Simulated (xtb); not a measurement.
# GFN1-xTB run of C4H10BCl (BEt2Cl)

Aim: an optimisation with harmonic vibrations of C4H10BCl (BEt2Cl). 

The calculation is run with xtb 6.7.1.

5 further runs of the same task are left out: 5 set aside as unsound or not needed.

### 1 The system as given

C4H10BCl has 16 atoms, charge 0, and is taken as a singlet. SMILES: `CCB(Cl)CC`. The coordinates come from a GFN2-xTB relaxation. This is one conformer, not always the lowest. The run starts from this shape.

Bond lengths: B1–C2 1.590 Å, C2–C3 1.532 Å, B1–C9 1.588 Å, C9–C10 1.530 Å, B1–Cl16 1.705 Å, C2–H4 1.096 Å, C2–H5 1.092 Å, C3–H6 1.088 Å, C3–H7 1.087 Å, C3–H8 1.088 Å, C9–H11 1.095 Å, C9–H12 1.094 Å, C10–H13 1.088 Å, C10–H14 1.087 Å, C10–H15 1.088 Å. Some angles: B1–C2–C3 115.9°, C2–B1–C9 120.3°, C2–B1–Cl16 119.7°, C9–B1–Cl16 120.0°, B1–C9–C10 116.3°, B1–C2–H4 107.4°, B1–C2–H5 110.7°, C3–C2–H4 107.9°, C3–C2–H5 109.0°, C2–C3–H6 110.8°.

### 2 An optimisation with harmonic vibrations at GFN1-xTB

Input file mol.xyz:

```xyz
16

B     -0.11566    -0.25879     0.02119
C      1.47310    -0.20566     0.02874
C      2.18247    -1.25441    -0.83303
H      1.80027    -0.34336     1.06536
H      1.82829     0.78774    -0.25487
H      3.26235    -1.17636    -0.72503
H      1.87994    -2.25727    -0.54294
H      1.93248    -1.11569    -1.88239
C     -0.96346     1.04305     0.35144
C     -2.46864     0.84268     0.54270
H     -0.81075     1.76393    -0.45894
H     -0.55427     1.53085     1.24113
H     -2.96052     1.78980     0.75543
H     -2.91464     0.41840    -0.35364
H     -2.66084     0.16277     1.36971
Cl    -0.91012    -1.72768    -0.32485
```

Run with:

```bash
$ xtb mol.xyz --ohess vtight --gfn 1 > out.txt 2> xtb.err
```

Output:

```text
* xtb version 6.7.1
   ID    Z sym.   atoms
    1    5 B      1
    2    6 C      2, 3, 9, 10
    3    1 H      4-8, 11-15
    4   17 Cl     16

           -------------------------------------------------
          |                Calculation Setup                |
           -------------------------------------------------

          program call               : xtb mol.xyz --ohess vtight --gfn 1
          coordinate file            : mol.xyz
          omp threads                :                     1

           -------------------------------------------------
          |                 G F N 1 - x T B                 |
           -------------------------------------------------

      * Hamiltonian:
        H0-scaling (s, p, d)           1.850000    2.250000    2.000000
        zeta-weighting                 0.000000
      * Dispersion:
        s8                             2.400000
        a1                             0.630000
        a2                             5.000000
        s9                             0.000000
      * Repulsion:
        kExp                           1.500000
        rExp                           1.000000
      * Coulomb:
        alpha                          2.000000
        third order                    atomic
        anisotropic                    false
      * Halogen bond correction:
        rad-scale                      1.300000
        damping                        0.440000

          ...................................................
          :                      SETUP                      :
          :.................................................:
          :  # basis functions                  50          :
          :  # atomic orbitals                  49          :
          :  # shells                           33          :
          :  # electrons                        36          :
          :  # halogen bonds                     0          :
          :  max. iterations                   250          :
          :  Hamiltonian                  GFN1-xTB          :
          :  restarted?                      false          :
          :  GBSA solvation                  false          :
          :  PC potential                    false          :
          :  electronic temp.          300.0000000     K    :
          :  accuracy                    1.0000000          :
          :  -> integral cutoff          0.2500000E+02      :
          :  -> integral neglect         0.1000000E-07      :
          :  -> SCF convergence          0.1000000E-05 Eh   :
          :  -> wf. convergence          0.2000000E-04 e    :
          :  Broyden damping             0.4000000          :
          :  net charge                          0          :
          :  unpaired electrons                  0          :
          ...................................................

 iter      E             dE          RMSdq      gap      omega  full diag
   1    -19.7674339 -0.197674E+02  0.793E+00    5.62       0.0  T
   2    -19.7999173 -0.324834E-01  0.479E+00    5.13       1.0  T
   3    -19.7986033  0.131401E-02  0.734E-01    4.54       1.0  T
[... 7 lines of this table left out ...]
  11    -19.8035499 -0.203322E-10  0.220E-06    4.87   11367.9  T

   *** convergence criteria satisfied after 11 iterations ***

         #    Occupation            Energy/Eh            Energy/eV
      -------------------------------------------------------------
         1        2.0000           -0.9148818             -24.8952
       ...           ...                  ...                  ...
        12        2.0000           -0.4958093             -13.4917
        13        2.0000           -0.4896286             -13.3235
        14        2.0000           -0.4816956             -13.1076
[... 8 lines of this table left out ...]
        23                         -0.1154450              -3.1414
       ...                                ...                  ...
        49                          0.5005799              13.6215
      -------------------------------------------------------------
                  HL-Gap            0.1789747 Eh            4.8701 eV
             Fermi-level           -0.3454531 Eh           -9.4003 eV

 SCC (total)                   0 d,  0 h,  0 min,  0.023 sec
 SCC setup                      ...        0 min,  0.000 sec (  0.530%)
 Dispersion                     ...        0 min,  0.000 sec (  0.278%)
 classical contributions        ...        0 min,  0.000 sec (  0.128%)
 integral evaluation            ...        0 min,  0.005 sec ( 19.896%)
 iterations                     ...        0 min,  0.006 sec ( 26.767%)
 molecular gradient             ...        0 min,  0.012 sec ( 51.242%)
 printout                       ...        0 min,  0.000 sec (  1.102%)

[... 42 lines left out ...]
          :   energy convergence         0.1000000E-06 Eh   :
[... 27 lines left out ...]
 * total energy  :   -19.5736265 Eh     change       -0.7460699E-13 Eh
[... 37 lines left out ...]
 * total energy  :   -19.5749953 Eh     change       -0.3526091E-03 Eh
[... 34 lines left out ...]
 * total energy  :   -19.5750211 Eh     change       -0.3632524E-05 Eh
[... 31 lines left out ...]
 * total energy  :   -19.5750239 Eh     change       -0.8157780E-06 Eh
[... 30 lines left out ...]
 * total energy  :   -19.5750255 Eh     change       -0.9684186E-06 Eh
[... 31 lines left out ...]
 * total energy  :   -19.5750280 Eh     change       -0.1209451E-05 Eh
[... 30 lines left out ...]
 * total energy  :   -19.5750293 Eh     change       -0.5453798E-06 Eh
[... 29 lines left out ...]
 * total energy  :   -19.5750304 Eh     change       -0.6168988E-06 Eh
[... 29 lines left out ...]
 * total energy  :   -19.5750323 Eh     change       -0.1016483E-05 Eh
[... 31 lines left out ...]
 * total energy  :   -19.5750343 Eh     change       -0.9481946E-06 Eh
[... 42 lines left out ...]
 * total energy  :   -19.5750364 Eh     change       -0.1169767E-05 Eh
[... 29 lines left out ...]
 * total energy  :   -19.5750371 Eh     change       -0.4456778E-06 Eh
[... 29 lines left out ...]
 * total energy  :   -19.5750378 Eh     change       -0.3236624E-06 Eh
[... 30 lines left out ...]
 * total energy  :   -19.5750386 Eh     change       -0.3219121E-06 Eh
[... 29 lines left out ...]
 * total energy  :   -19.5750390 Eh     change       -0.2550221E-06 Eh
[... 29 lines left out ...]
 * total energy  :   -19.5750396 Eh     change       -0.2262136E-06 Eh
[... 29 lines left out ...]
 * total energy  :   -19.5750398 Eh     change       -0.1181184E-06 Eh
[... 29 lines left out ...]
 * total energy  :   -19.5750401 Eh     change       -0.1619203E-06 Eh
[... 29 lines left out ...]
 * total energy  :   -19.5750405 Eh     change       -0.1935752E-06 Eh
[... 29 lines left out ...]
 * total energy  :   -19.5750409 Eh     change       -0.1799511E-06 Eh
[... 29 lines left out ...]
 * total energy  :   -19.5750412 Eh     change       -0.1630882E-06 Eh
[... 40 lines left out ...]
 * total energy  :   -19.5750415 Eh     change       -0.1392974E-06 Eh
[... 19 lines left out ...]
   *** GEOMETRY OPTIMIZATION CONVERGED AFTER 44 ITERATIONS ***
[... 18 lines left out ...]
 final structure:
[... 59 lines left out ...]
          :  -> SCF convergence          0.1000000E-05 Eh   :
[... 11 lines left out ...]
   *** convergence criteria satisfied after 3 iterations ***
[... 118 lines left out ...]
 dipole moment from electron density (au)
[... 31 lines left out ...]
 * 4 distinct bonds (by element types)

   Z      Z             #   av. dist./Å        max./Å        min./Å
   1 H    6 C          10     1.0928096     1.0972466     1.0904075
   5 B    6 C           2     1.5764746     1.5765880     1.5763613
   6 C    6 C           2     1.5319554     1.5321421     1.5317687
   5 B   17 Cl          1     1.7576530     1.7576530     1.7576530

           -------------------------------------------------
          |               Frequency Printout                |
           -------------------------------------------------
 projected vibrational frequencies (cm⁻¹)
eigval :       -0.00    -0.00    -0.00     0.00     0.00     0.00
eigval :       17.51    30.06   155.42   157.38   187.89   198.33
eigval :      321.33   344.00   469.51   582.77   658.61   757.02
[... 4 lines of this table left out ...]
eigval :     3035.62  3035.91  3078.15  3078.30  3080.51  3080.90
Molecule has no symmetry elements
It seems to be the C1 point group
 reduced masses (amu)
   1: 18.39   2: 11.48   3: 13.64   4: 16.72   5: 10.89   6: 30.78   7:  9.84   8:  5.77
   9:  7.99  10: 12.08  11:  2.16  12: 17.34  13:  7.40  14: 10.57  15:  9.65  16: 17.18
  17:  4.08  18:  4.63  19:  6.33  20:  2.56  21:  7.43  22:  3.73  23:  5.48  24:  8.90
  25:  7.78  26:  7.38  27:  3.50  28:  3.22  29:  5.30  30:  6.99  31:  3.28  32:  3.32
  33:  1.86  34:  1.87  35:  1.49  36:  1.49  37:  1.55  38:  1.56  39:  1.64  40:  1.62
  41:  1.89  42:  1.88  43:  1.27  44:  1.27  45:  2.00  46:  2.00  47:  1.99  48:  1.99
 IR intensities (km·mol⁻¹)
   1:  0.11   2:  0.16   3:  0.24   4:  0.38   5:  0.18   6:  0.84   7:  0.21   8:  0.17
   9:  0.17  10:  0.09  11:  0.03  12:  2.59  13:  0.18  14:  1.25  15:  2.39  16:  3.22
  17:  0.24  18: 96.29  19:162.43  20: 17.91  21: 57.69  22: 15.74  23:  7.18  24: 97.44
  25:121.24  26: 73.14  27:  1.95  28:  7.64  29:  0.22  30: 92.32  31: 10.05  32:  5.84
  33:  7.03  34: 22.46  35:  9.87  36:  8.51  37: 18.55  38: 15.85  39:  8.07  40:  9.14
  41: 12.76  42: 14.24  43: 28.37  44:  3.42  45: 19.68  46: 16.74  47: 18.66  48: 19.82
 Raman intensities (Ä⁴*amu⁻¹)
   1:  0.00   2:  0.00   3:  0.00   4:  0.00   5:  0.00   6:  0.00   7:  0.00   8:  0.00
   9:  0.00  10:  0.00  11:  0.00  12:  0.00  13:  0.00  14:  0.00  15:  0.00  16:  0.00
  17:  0.00  18:  0.00  19:  0.00  20:  0.00  21:  0.00  22:  0.00  23:  0.00  24:  0.00
  25:  0.00  26:  0.00  27:  0.00  28:  0.00  29:  0.00  30:  0.00  31:  0.00  32:  0.00
  33:  0.00  34:  0.00  35:  0.00  36:  0.00  37:  0.00  38:  0.00  39:  0.00  40:  0.00
  41:  0.00  42:  0.00  43:  0.00  44:  0.00  45:  0.00  46:  0.00  47:  0.00  48:  0.00
 output can be read by thermo (or use thermo option).
 writing <g98.out> molden fake output.
 recommended (thermochemical) frequency scaling factor: 1.0
           -------------------------------------------------
          |             Thermodynamic Functions             |
           -------------------------------------------------

c1  symmetry found (for desy threshold:  0.10E+00) used in thermo

          ...................................................
          :                      SETUP                      :
          :.................................................:
          :  # frequencies                          42      :
          :  # imaginary freq.                       0      :
          :  linear?                             false      :
          :  only rotor calc.                    false      :
          :  symmetry                               c1      :
          :  rotational number                       1      :
          :  scaling factor                  1.0000000      :
          :  rotor cutoff                   50.0000000 cm⁻¹ :
          :  imag. cutoff                  -20.0000000 cm⁻¹ :
          :.................................................:

    mode    ω/cm⁻¹     T·S(HO)/kcal·mol⁻¹    T·S(FR)/kcal·mol⁻¹   T·S(vib)
   ------------------------------------------------------------------------
       1     17.51    -2.05663 (  1.48%)    -1.36627 ( 98.52%)    -1.37651
       2     30.06    -1.73694 ( 11.55%)    -1.20670 ( 88.45%)    -1.26794
       3    155.42    -0.77660 ( 98.94%)    -0.72045 (  1.06%)    -0.77601
       4    157.38    -0.76953 ( 98.99%)    -0.71674 (  1.01%)    -0.76899
       5    187.89    -0.67041 ( 99.50%)    -0.66428 (  0.50%)    -0.67038
       6    198.33    -0.64057 ( 99.60%)    -0.64825 (  0.40%)    -0.64060
   ------------------------------------------------------------------------

   temp. (K)  partition function   enthalpy   heat capacity  entropy
                                   cal/mol     cal/K/mol   cal/K/mol   J/K/mol
 298.15  VIB  0.191E+04             3748.861     21.098     23.730
         ROT  0.284E+06              888.752      2.981     27.935
         INT  0.543E+09             4637.613     24.079     51.665
         TR   0.103E+28             1481.254      4.968     39.828
         TOT                        6118.8671    29.0471    91.4926   382.8049

       T/K    H(0)-H(T)+PV         H(T)/Eh          T*S/Eh         G(T)/Eh
   ------------------------------------------------------------------------
    298.15    0.975104E-02    0.144348E+00    0.434711E-01    0.100877E+00
   ------------------------------------------------------------------------

         :::::::::::::::::::::::::::::::::::::::::::::::::::::
         ::                  THERMODYNAMIC                  ::
         :::::::::::::::::::::::::::::::::::::::::::::::::::::
         :: total free energy         -19.474164359091 Eh   ::
         ::.................................................::
         :: total energy              -19.575041549285 Eh   ::
         :: zero point energy           0.134597221441 Eh   ::
         :: G(RRHO) w/o ZPVE           -0.033720031247 Eh   ::
         :: G(RRHO) contrib.            0.100877190194 Eh   ::
         :::::::::::::::::::::::::::::::::::::::::::::::::::::

optimized geometry written to: xtbopt.xyz

           -------------------------------------------------
          | TOTAL ENERGY              -19.575041549285 Eh   |
          | TOTAL ENTHALPY            -19.430693292403 Eh   |
          | TOTAL FREE ENERGY         -19.474164359091 Eh   |
          | GRADIENT NORM               0.000026221670 Eh/α |
          | HOMO-LUMO GAP               4.842193799713 eV   |
           -------------------------------------------------

------------------------------------------------------------------------
------------------------------------------------------------------------
 total:
 * wall-time:     0 d,  0 h,  0 min,  3.237 sec
 *  cpu-time:     0 d,  0 h,  0 min,  3.237 sec
 * ratio c/w:     1.000 speedup
 SCF:
 * wall-time:     0 d,  0 h,  0 min,  0.023 sec
 *  cpu-time:     0 d,  0 h,  0 min,  0.023 sec
 * ratio c/w:     0.999 speedup
 ANC optimizer:
 * wall-time:     0 d,  0 h,  0 min,  0.834 sec
 *  cpu-time:     0 d,  0 h,  0 min,  0.834 sec
 * ratio c/w:     1.000 speedup
 analytical hessian:
 * wall-time:     0 d,  0 h,  0 min,  2.363 sec
 *  cpu-time:     0 d,  0 h,  0 min,  2.363 sec
 * ratio c/w:     1.000 speedup
```

Standard error:

```text
normal termination of xtb
```

It also wrote xtbopt.xyz:

```text
16
 energy: -19.575041549285 gnorm: 0.000026221817 xtb: 6.7.1
B           -0.10940097182627       -0.21116958019955       -0.04145622256499
C            1.46625804489435       -0.17830741015026        0.00153060482146
C            2.17726542371483       -1.28062186858702       -0.79019554871099
H            1.76515871105984       -0.25496141575731        1.05449424605972
H            1.82249096477954        0.80081089110982       -0.33586328700225
H            3.25847411271693       -1.19087868433416       -0.68100647583817
H            1.87102213545398       -2.26378059674175       -0.43138796778016
H            1.92716247414082       -1.20889261259416       -1.84935224343460
C           -0.95799783455480        1.05875115367251        0.34854281104263
C           -2.45424971736360        0.82033594865689        0.57371685255352
H           -0.83494177305553        1.79622105791670       -0.45430981086759
H           -0.52459191038275        1.52258793975451        1.24139141018795
H           -2.95630522012959        1.75635301147972        0.82037850722566
H           -2.91207935091791        0.40553820981130       -0.32491100259693
H           -2.60776730208212        0.11642443908331        1.39249451559253
Cl          -0.93049778641273       -1.68841048310313       -0.52405638868772
```

Run time: 3.3 s. Hardware: 1 thread of Intel Xeon Platinum 8259CL at 2.50GHz (Skylake/Cascade Lake), shared host.

### 3 Outcome

Level: GFN1-xTB.

| quantity | value |
| --- | --- |
| total energy at the end | -19.57504 Eh |
| dipole moment | 2.08 D |
| HOMO energy | -11.92 eV |
| LUMO energy | -7.08 eV |
| HOMO–LUMO gap | 4.84 eV |
| dispersion energy | -15.76 kJ/mol |
| lowest harmonic wavenumber | 18 cm⁻¹ |
| highest harmonic wavenumber | 3081 cm⁻¹ |
| zero-point energy | 353.4 kJ/mol |

At the final geometry: Bond lengths: B1–C2 1.577 Å, C2–C3 1.532 Å, B1–C9 1.576 Å, C9–C10 1.532 Å, B1–Cl16 1.758 Å, C2–H4 1.097 Å, C2–H5 1.095 Å, C3–H6 1.090 Å, C3–H7 1.090 Å, C3–H8 1.091 Å, C9–H11 1.097 Å, C9–H12 1.096 Å, C10–H13 1.090 Å, C10–H14 1.091 Å, C10–H15 1.091 Å. Some angles: B1–C2–C3 115.8°, C2–B1–C9 121.0°, C2–B1–Cl16 119.5°, C9–B1–Cl16 119.6°, B1–C9–C10 115.9°, B1–C2–H4 107.3°, B1–C2–H5 109.6°, C3–C2–H4 108.6°, C3–C2–H5 109.5°, C2–C3–H6 110.4°. All 42 modes are real, though the softest (18 cm⁻¹) is within numerical noise. Mulliken charges run from -0.19 on Cl16 to +0.29 on B1.
